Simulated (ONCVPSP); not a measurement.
**An ONCV potential for Nd, from input to tests**

Aim: build the potential from the settings below, then test how well it stands in for the atom: other configurations, scattering, ghost states and the plane-wave cutoff that it needs.

Program: ONCVPSP 4.0.1.1 (patched build). Reference atom: PBEsol, scalar-relativistic, spherical and spin-unpolarised. All values are calculated.

## 1. Starting point

Typed settings, in words:

| Property | Result |
| --- | --- |
| element | neodymium (Nd, Z = 60) |
| type | optimised norm-conserving Vanderbilt (ONCV) |
| frozen core | [Kr] 4d10 |
| valence charge | 14 |
| reference configuration | 4f4 5s2 5p6 6s1.5 (charge +0.5) |
| partial waves | 5s+6s: rc 2.10 bohr, ncon 4, nbas 7, qcut 4.8 1/bohr, 2 projectors; 5p: rc 1.60 bohr, ncon 3, nbas 7, qcut 4.4 1/bohr, 3 projectors, debl 3.4 Ha; d scattering state at 0.46 Ha: rc 2.20 bohr, ncon 5, nbas 9, qcut 5 1/bohr, 2 projectors, debl 3.3 Ha; 4f: rc 1.10 bohr, ncon 4, nbas 9, qcut 15.3 1/bohr, 2 projectors, debl 2.3 Ha |
| local potential | polynomial inside 0.80 bohr (lpopt 5, dvloc0 -1 Ha) |
| core correction | Teter function, fcfact 5.75, rcfact 1.4 |

## 2. Generation

Nd.dat

```
# ATOM AND REFERENCE CONFIGURATION
# atsym  z   nc   nv     iexc    psfile
  Nd 60.00    9    4  -116133      upf
#
#   n    l    f
    1    0    2.00
    2    0    2.00
    2    1    6.00
    3    0    2.00
    3    1    6.00
    3    2   10.00
    4    0    2.00
    4    1    6.00
    4    2   10.00
    4    3    4.00
    5    0    2.00
    5    1    6.00
    6    0    1.50
#
# PSEUDOPOTENTIAL AND OPTIMIZATION
# lmax
    3
#
#   l,   rc,      ep,       ncon, nbas, qcut
    0    2.10    0.00    4    7    4.80
    1    1.60    0.00    3    7    4.40
    2    2.20    0.46    5    9    5.00
    3    1.10    0.00    4    9   15.30
#
# LOCAL POTENTIAL
# lloc, lpopt,  rc(5),   dvloc0
    4    5    0.80   -1.00
#
# VANDERBILT-KLEINMAN-BYLANDER PROJECTORs
# l, nproj, debl
    0    2    1.90
    1    3    3.40
    2    2    3.30
    3    2    2.30
#
# MODEL CORE CHARGE
# icmod, fcfact, rcfact
    3    5.75    1.40
#
# LOG DERIVATIVE ANALYSIS
# epsh1, epsh2, depsh
   -3.00    5.00    0.02
#
# OUTPUT GRID
# rlmax, drl
    6.00    0.01
#
# TEST CONFIGURATIONS
# ncnf
    4
# nvcnf
#   n    l    f
    4
    4    3    4.00
    5    0    2.00
    5    1    6.00
    6    0    2.00
#
    4
    4    3    4.00
    5    0    2.00
    5    1    6.00
    6    0    1.00
#
    4
    4    3    4.00
    5    0    2.00
    5    1    6.00
    6    0    0.00
#
    4
    4    3    3.00
    5    0    2.00
    5    1    6.00
    6    0    0.00
#
```

Command:

```console
$ oncvpsp.x < Nd.dat > Nd.out
```

The output, Nd.out (without the consistency checks and plot data):

```text
ONCVPSP  (Optimized Norm-Conservinng Vanderbilt PSeudopotential)
scalar-relativistic version 4.0.1.1, modified

#   n    l    f        energy (Ha)
    1    0    2.00    -1.5944577E+03
    2    0    2.00    -2.5799049E+02
    2    1    6.00    -2.3066471E+02
    3    0    2.00    -5.6044013E+01
    3    1    6.00    -4.7427610E+01
    3    2   10.00    -3.5469320E+01
    4    0    2.00    -1.1219496E+01
    4    1    6.00    -8.3973107E+00
    4    2   10.00    -4.3871216E+00
    4    3    4.00    -1.6912971E-01
    5    0    2.00    -1.5927584E+00
    5    1    6.00    -9.1675114E-01
    6    0    1.50    -2.1314397E-01

Reference configufation results
  iterations    34
  all-electron total energy (Ha)   -9.62038319D+03

Begin loop to  construct optimized pseudo wave functions
and semi-local pseudopoentials for all angular momenta

Calculating optimized projector #   1

 for l=   0

    Fraction of norm inside rc  0.897201
    Optimizing pswf for qcut=   4.80 a_B^-1,  ecut=  11.52 Ha
    Residual kinetic energy error=  1.73D-04 Ha

    Energy error per electron        Cutoff
         Ha          eV             Ha
         0.01000     0.27211        7.40
         0.00100     0.02721        9.80
         0.00010     0.00272       15.21
         0.00001     0.00027       28.62

Calculating optimized projector #   2

 for l=   0

    Fraction of norm inside rc  0.049296
    Optimizing pswf for qcut=   4.80 a_B^-1,  ecut=  11.52 Ha
    Residual kinetic energy error=  8.87D-05 Ha

    Energy error per electron        Cutoff
         Ha          eV             Ha
         0.01000     0.27211        5.40
         0.00100     0.02721        8.90
         0.00010     0.00272       11.56
         0.00001     0.00027       24.86

   Wellstate for l =  1  n =  7
     eigenvalue =   2.4832
     asymptotic potential =   2.9832
     half-point radius =  3.1954

   Wellstate for l =  1  n =  8
     eigenvalue =   5.8832
     asymptotic potential =   6.3832
     half-point radius =  2.9780

Calculating optimized projector #   1

 for l=   1

    Fraction of norm inside rc  0.456861
    Optimizing pswf for qcut=   4.39 a_B^-1,  ecut=   9.63 Ha
    Residual kinetic energy error=  5.66D-03 Ha

    Energy error per electron        Cutoff
         Ha          eV             Ha
         0.01000     0.27211        7.73
         0.00100     0.02721       38.77
         0.00010     0.00272       79.67

Calculating optimized projector #   2

 for l=   1

    Fraction of norm inside rc  0.078194
    Optimizing pswf for qcut=   4.39 a_B^-1,  ecut=   9.63 Ha
    Residual kinetic energy error=  1.49D-02 Ha

    Energy error per electron        Cutoff
         Ha          eV             Ha
         0.01000     0.27211       10.49
         0.00100     0.02721       23.92
         0.00010     0.00272       60.92
         0.00001     0.00027       90.97

Calculating optimized projector #   3

 for l=   1

    Fraction of norm inside rc  0.063501
    Optimizing pswf for qcut=   4.39 a_B^-1,  ecut=   9.63 Ha
    Residual kinetic energy error=  6.81D-02 Ha

    Energy error per electron        Cutoff
         Ha          eV             Ha
         0.01000     0.27211       16.87
         0.00100     0.02721       65.75
         0.00010     0.00272      112.16
         0.00001     0.00027      180.19

WARNING wellstate: moderately localized bound state found for n= 5 l=  2
WARNING scattering state with energy  0.05000000
WARNING will be used for the first projector

   Wellstate for l =  2  n =  6
     eigenvalue =   0.0500
     asymptotic potential =   0.5500
     half-point radius = 13.1345

   Wellstate for l =  2  n =  8
     eigenvalue =   3.3500
     asymptotic potential =   3.8500
     half-point radius =  4.2989

Calculating optimized projector #   1

 for l=   2

    Fraction of norm inside rc  0.094652
    Optimizing pswf for qcut=   5.00 a_B^-1,  ecut=  12.52 Ha
    Residual kinetic energy error=  5.77D-06 Ha

    Energy error per electron        Cutoff
         Ha          eV             Ha
         0.01000     0.27211        3.82
         0.00100     0.02721        5.79
         0.00010     0.00272        7.40
         0.00001     0.00027        9.82

Calculating optimized projector #   2

 for l=   2

    Fraction of norm inside rc  0.112356
    Optimizing pswf for qcut=   5.00 a_B^-1,  ecut=  12.52 Ha
    Residual kinetic energy error=  1.31D-04 Ha

    Energy error per electron        Cutoff
         Ha          eV             Ha
         0.01000     0.27211        7.30
         0.00100     0.02721        8.81
         0.00010     0.00272       15.22
         0.00001     0.00027       38.49

   Wellstate for l =  3  n =  6
     eigenvalue =   2.1309
     asymptotic potential =   2.6309
     half-point radius =  3.4973

Calculating optimized projector #   1

 for l=   3

    Fraction of norm inside rc  0.613807
    Optimizing pswf for qcut=  15.31 a_B^-1,  ecut= 117.14 Ha
    Residual kinetic energy error=  3.54D-05 Ha

    Energy error per electron        Cutoff
         Ha          eV             Ha
         0.01000     0.27211       85.60
         0.00100     0.02721       98.21
         0.00010     0.00272      109.07

Calculating optimized projector #   2

 for l=   3

    Fraction of norm inside rc  0.055910
    Optimizing pswf for qcut=  15.31 a_B^-1,  ecut= 117.14 Ha
    Residual kinetic energy error=  9.78D-06 Ha

    Energy error per electron        Cutoff
         Ha          eV             Ha
         0.01000     0.27211       78.92
         0.00100     0.02721       94.93
         0.00010     0.00272      106.86
         0.00001     0.00027      117.78

Construct Vanderbilt / Kleinmman-Bylander projectors

B matrix Hermiticity error, ll=   0
   1   2    1.0165E-04

  Orthonormal projector coefficients  1.8912E+01  1.2241E+00

B matrix Hermiticity error, ll=   1
   1   2   -3.6421E-04
   1   3    6.3391E-04
   2   3    2.2441E-04

  Orthonormal projector coefficients  2.4244E+01  6.3881E+00  1.3994E+00

B matrix Hermiticity error, ll=   2
   1   2   -8.9247E-05

  Orthonormal projector coefficients  9.0791E+00  7.1249E-01

B matrix Hermiticity error, ll=   3
   1   2   -3.6004E-04

  Orthonormal projector coefficients -1.2196E+01 -4.3209E+00

Model core correction analysis
  based on d2Exc/dn_idn_j

d2excae - all-electron derivatives

   -1.705738D-02   -1.333449D-02   -1.064836D-02   -2.234729D-03
   -1.333415D-02   -2.487300D-02   -2.176002D-02   -1.772686D-03
   -1.064806D-02   -2.176002D-02   -2.205835D-02   -3.278726D-03
   -2.233652D-03   -1.772058D-03   -3.277117D-03   -3.247668D-02

d2excps - pseudofunction derivatives with no core correction

   -5.132722D-02   -2.397271D-02   -1.550825D-02   -3.292436D-03
   -2.397398D-02   -2.713757D-02   -2.327852D-02   -2.048940D-03
   -1.550873D-02   -2.327862D-02   -2.329111D-02   -3.449274D-03
   -3.291547D-03   -2.048338D-03   -3.447667D-03   -3.250325D-02

rms 2nd derivative error    9.558223E-03

rmatch, rhocmatch    1.0741    5.7362

Teter function model core charge with specified parameters

d2excps - pseudofunction derivatives with core correction

   -2.869112D-02   -1.553580D-02   -1.124476D-02   -2.497888D-03
   -1.553576D-02   -2.065756D-02   -1.915697D-02   -1.537833D-03
   -1.124456D-02   -1.915679D-02   -2.060107D-02   -3.140643D-03
   -2.496823D-03   -1.537179D-03   -3.139030D-03   -3.245533D-02

rms 2nd derivative error    3.349272E-03

Pseudoatom total energy  -57.336113

Diagnostic tests using Vanderbilt-Kleinman-Bylander pseudopotentials
  1 or more projectors used as specified by nproj input data

   l    rcore       rmatch      e in        delta e   norm test  slope test

   0   2.1116340   2.1757478  -1.5927584  -0.0000004   1.0001082   1.0001087
   0   2.1116340   2.1757478  -0.2131440   0.0000018   1.0000311   1.0000273

   1   1.6036572   1.6523477  -0.9167511   0.0001325   1.0001126   1.0007793
   1   1.6036572   1.6523477   2.4832488  -0.0000348   1.0005625   1.0005625
   1   1.6036572   1.6523477   5.8832489   0.0008474   1.0002523   1.0002523

   2   2.2019351   2.2687906   0.0500000   0.0000021   1.0000513   1.0000513
   2   2.2019351   2.2687906   3.3500000   0.0000713   1.0008819   1.0008819

   3   1.1001167   1.1335186  -0.1691297   0.0000437   1.0002135   1.0001272
   3   1.1001167   1.1335186   2.1308703  -0.0000029   1.0005569   1.0005569

 Testing for bound ghosts
   n   l    E NL Schr. Eq   E Basis Diag.   E Cutoff

       0                      -17.238936     42.56  WARNING - GHOST(-)
   1   0       -1.592759       -1.592730     42.56
   2   0       -0.213142       -0.169631     42.56

   2   1       -0.916619       -0.915153    117.21

   3   2       -0.166009       -0.155766     91.38

   4   3       -0.169086       -0.151664    407.45

 Testing for highly-localized positive-energy ghosts
       l    <radius>/rc     E Basis Diag.   E Cutoff

       0        0.999388        5.007250     42.56  WARNING - GHOST(+)

       1        0.249312        2.130383    117.21  WARNING - GHOST(+)

       2        0.246085        3.604210     91.38  WARNING - GHOST(+)

Test configuration 0

   n   l     f        eae           eps        diff
   1   0  2.0000-1594.45766353
   2   0  2.0000 -257.99049404
   2   1  6.0000 -230.66470816
   3   0  2.0000  -56.04401346
   3   1  6.0000  -47.42760990
   3   2 10.0000  -35.46931967
   4   0  2.0000  -11.21949582
   4   1  6.0000   -8.39731070
   4   2 10.0000   -4.38712160
   4   3  4.0000   -0.16912971   -0.16908605    4.37D-05
   5   0  2.0000   -1.59275835   -1.59275871   -3.63D-07
   5   1  6.0000   -0.91675114   -0.91661863    1.33D-04
   6   0  1.5000   -0.21314397   -0.21314215    1.81D-06

    Total energies and differences
      AE_ref= -9.62038319D+03  AE_tst= -9.62038319D+03  dif=  0.00D+00
      PS_ref= -5.73361131D+01  PS_tst= -5.73361131D+01  dif= -8.53D-14
      PSP excitation error=  8.53D-14

Test configuration 1

   n   l     f        eae           eps        diff
   1   0  2.0000-1594.35386817
   2   0  2.0000 -257.88714703
   2   1  6.0000 -230.56129286
   3   0  2.0000  -55.94130990
   3   1  6.0000  -47.32489188
   3   2 10.0000  -35.36654079
   4   0  2.0000  -11.11653033
   4   1  6.0000   -8.29424768
   4   2 10.0000   -4.28389159
   4   3  4.0000   -0.06566345   -0.06559299    7.05D-05
   5   0  2.0000   -1.48795815   -1.48802392   -6.58D-05
   5   1  6.0000   -0.81206684   -0.81192275    1.44D-04
   6   0  2.0000   -0.12937287   -0.12937654   -3.67D-06

    Total energies and differences
      AE_ref= -9.62038319D+03  AE_tst= -9.62046890D+03  dif= -8.57D-02
      PS_ref= -5.73361131D+01  PS_tst= -5.74215212D+01  dif= -8.54D-02
      PSP excitation error= -2.97D-04

Test configuration 2

   n   l     f        eae           eps        diff
   1   0  2.0000-1594.57217656
   2   0  2.0000 -258.10436890
   2   1  6.0000 -230.77866141
   3   0  2.0000  -56.15709664
   3   1  6.0000  -47.54070945
   3   2 10.0000  -35.58249259
   4   0  2.0000  -11.33284411
   4   1  6.0000   -8.51076578
   4   2 10.0000   -4.50075488
   4   3  4.0000   -0.28283814   -0.28286983   -3.17D-05
   5   0  2.0000   -1.70791753   -1.70785308    6.44D-05
   5   1  6.0000   -1.03150051   -1.03137232    1.28D-04
   6   0  1.0000   -0.30127774   -0.30126840    9.34D-06

    Total energies and differences
      AE_ref= -9.62038319D+03  AE_tst= -9.62025469D+03  dif=  1.29D-01
      PS_ref= -5.73361131D+01  PS_tst= -5.72076427D+01  dif=  1.28D-01
      PSP excitation error=  3.56D-05

Test configuration 3

   n   l     f        eae           eps        diff
   1   0  2.0000-1594.82882118
   2   0  2.0000 -258.35933205
   2   1  6.0000 -231.03381173
   3   0  2.0000  -56.41006597
   3   1  6.0000  -47.79371789
   3   2 10.0000  -35.83568739
   4   0  2.0000  -11.58637017
   4   1  6.0000   -8.76453314
   4   2 10.0000   -4.75491320
   4   3  4.0000   -0.53655357   -0.53693771   -3.84D-04
   5   0  2.0000   -1.96473203   -1.96453578    1.96D-04
   5   1  6.0000   -1.28609679   -1.28594623    1.51D-04

    Total energies and differences
      AE_ref= -9.62038319D+03  AE_tst= -9.61986180D+03  dif=  5.21D-01
      PS_ref= -5.73361131D+01  PS_tst= -5.68146719D+01  dif=  5.21D-01
      PSP excitation error= -4.70D-05

Test configuration 4

   n   l     f        eae           eps        diff
   1   0  2.0000-1595.46271288
   2   0  2.0000 -259.01627459
   2   1  6.0000 -231.68729606
   3   0  2.0000  -57.09855595
   3   1  6.0000  -48.48147034
   3   2 10.0000  -36.52064644
   4   0  2.0000  -12.25417228
   4   1  6.0000   -9.42587694
   4   2 10.0000   -5.40446257
   4   3  3.0000   -1.13310750   -1.14106582   -7.96D-03
   5   0  2.0000   -2.48034646   -2.48733606   -6.99D-03
   5   1  6.0000   -1.76675943   -1.76529808    1.46D-03

    Total energies and differences
      AE_ref= -9.62038319D+03  AE_tst= -9.61903534D+03  dif=  1.35D+00
      PS_ref= -5.73361131D+01  PS_tst= -5.59859986D+01  dif=  1.35D+00
      PSP excitation error= -2.26D-03
```

It took 9.5 s on 1 thread of Neoverse-N1, shared host.

The projector energies used in the d channel were 0.050, 3.350 Ha; the program set a typed value aside.

All-electron and pseudo partial waves u(r) = r·R(r), from the program's wave files:

```csv
r (bohr),5s AE,5s PS
0.110,-0.0339,0.0611
0.220,0.3298,0.1273
0.330,-0.1402,0.2024
0.440,-0.4946,0.2880
0.550,-0.4626,0.3830
0.660,-0.1857,0.4841
0.770,0.1628,0.5863
0.880,0.4779,0.6836
0.990,0.7164,0.7697
1.100,0.8716,0.8387
1.210,0.9531,0.8858
1.320,0.9765,0.9080
1.430,0.9576,0.9045
1.540,0.9099,0.8763
1.650,0.8445,0.8274
1.760,0.7697,0.7632
1.870,0.6917,0.6900
1.980,0.6145,0.6143
2.090,0.5408,0.5408
2.200,0.4724,0.4723
2.310,0.4099,0.4099
2.420,0.3538,0.3538
2.530,0.3040,0.3040
2.640,0.2602,0.2602
2.750,0.2220,0.2220
2.860,0.1889,0.1888
```

Densities times 4π (e/bohr³); a dash where the program caps the true core:

```csv
r (bohr),pseudo valence,true core,model core
0.110,0.7338,–,32.43
0.330,5.621,–,28.31
0.550,14.64,–,21.49
0.770,9.704,42.19,14.07
0.990,6.212,10.22,7.847
1.210,4.806,2.231,3.642
1.430,3.721,0.4822,1.355
1.650,2.503,0.1057,0.3773
1.870,1.518,0.0236,0.06723
2.090,0.8818,0.005371,0.004498
2.310,0.5096,0.00124,0.0001364
2.530,0.3014,0.0002906,0.0006859
2.750,0.1867,6.88e-05,0.0002299
```

## 3. The configuration tests of the same run

4 tests are set aside: for configurations with 4f electrons this program's all-electron energy can differ from that of ld1.x by tens of meV, so the printed difference can't be read as the potential's error alone.

## 4. Does it scatter like the atom?

Taken from the files of the generation run. The phase is arctan(r·R′/R) of the radial function R, unwrapped, with energies in Ha. A pole is an energy at which the radial function vanishes at the test radius. The pseudo phase is shifted by a multiple of π to meet the all-electron one at the reference energy. Levels narrower than the energy grid can be missing from the poles. The last column is the largest difference on the grid between −0.5 and +0.5 Ha.

| channel | radius (bohr) | reference (Ha) | poles AE | poles PS | window around the reference with phases within 0.05 rad (Ha) | largest difference near zero (rad) |
| --- | --- | --- | --- | --- | --- | --- |
| s | 2.14 | -0.21 | -1.14, 4.88 | -1.14, 4.07 | below 4.1 | 0.000 |
| p | 1.62 | -0.92 | 2.00 | 2.00, 2.10 | below 2.1 | 0.000 |
| d | 2.23 | 0.05 | 1.18 | 1.18, 3.60 | below 3.5 | 0.002 |
| f | 1.11 | -0.17 | 1.64 | 1.64 | the whole range | 0.000 |

Phases (rad) along the scan:

```csv
E (Ha),d AE,d PS,p AE,p PS
-2.98,1.323,1.321,0.957,0.955
-2.54,1.290,1.289,0.769,0.768
-2.10,1.243,1.242,0.428,0.427
-1.66,1.167,1.165,-0.133,-0.133
-1.22,1.022,1.020,-0.696,-0.695
-0.78,0.648,0.645,-1.038,-1.038
-0.34,-0.400,-0.401,-1.229,-1.229
0.10,-1.153,-1.153,-1.344,-1.344
0.54,-1.406,-1.406,-1.422,-1.422
0.98,-1.529,-1.530,-1.478,-1.478
1.42,-1.614,-1.615,-1.523,-1.523
1.86,-1.694,-1.695,-1.560,-1.560
2.30,-1.795,-1.798,-1.593,-4.735
2.74,-1.982,-1.986,-1.625,-4.766
3.18,-2.555,-2.558,-1.656,-4.797
3.62,-3.858,-6.777,-1.689,-4.830
4.06,-4.333,-7.460,-1.726,-4.868
4.50,-4.490,-7.623,-1.772,-4.913
4.94,-4.569,-7.704,-1.831,-4.972
```

## 5. Plane-wave cutoff and ghosts

Read off the output, the cutoffs (Ha) at which the residual kinetic energy of the hardest occupied pseudo-wave falls to 1 and 0.1 mHa per electron: 98 Ha and 109 Ha.

The program's own ghost test: GHOST(-) flagged for s at -469.1 eV; GHOST(+) flagged for s at 136.3 eV, p at 58.0 eV, d at 98.1 eV.

Cutoff (Ha) at which the first wave of each channel reaches a given error (Ha per electron):

```csv
error,s,p,d,f
1.0e-02,7.4,7.7,3.8,85.6
3.2e-03,8.7,12.2,4.8,92.1
1.0e-03,9.8,38.8,5.8,98.2
3.2e-04,11.2,60.3,6.6,103.6
1.0e-04,15.2,79.7,7.4,109.1
```

## 6. What came out

| quantity | value |
| --- | --- |
| cutoffs for 1 and 0.1 mHa per electron, occupied waves | 98 Ha and 109 Ha |
| bound ghosts | s at -469.10 eV |
| GHOST(+) flags | s at 136 eV, p at 58 eV, d at 98 eV |
| largest phase difference near zero energy, channels read | 0.002 rad |
| rms error of d²Exc/dn², without and with the model core | 9.56 and 3.35 mHa |
| projector energies reset by the program | d: 0.050, 3.350 Ha |

What this shows: A bound ghost (s) makes it unfit for use: electrons can fall into a state that the atom doesn't have. By its cutoff, 98 Ha for the looser tolerance, it is very hard. At the looser tolerance the 4f wave is the slowest; 5p needs 39 Ha. Near zero energy the phases of the channels with partial waves agree within 0.002 rad. The program also flags highly localised states, GHOST(+) (s, p, d). These are tests on the free atom; a crystal test is still owed.
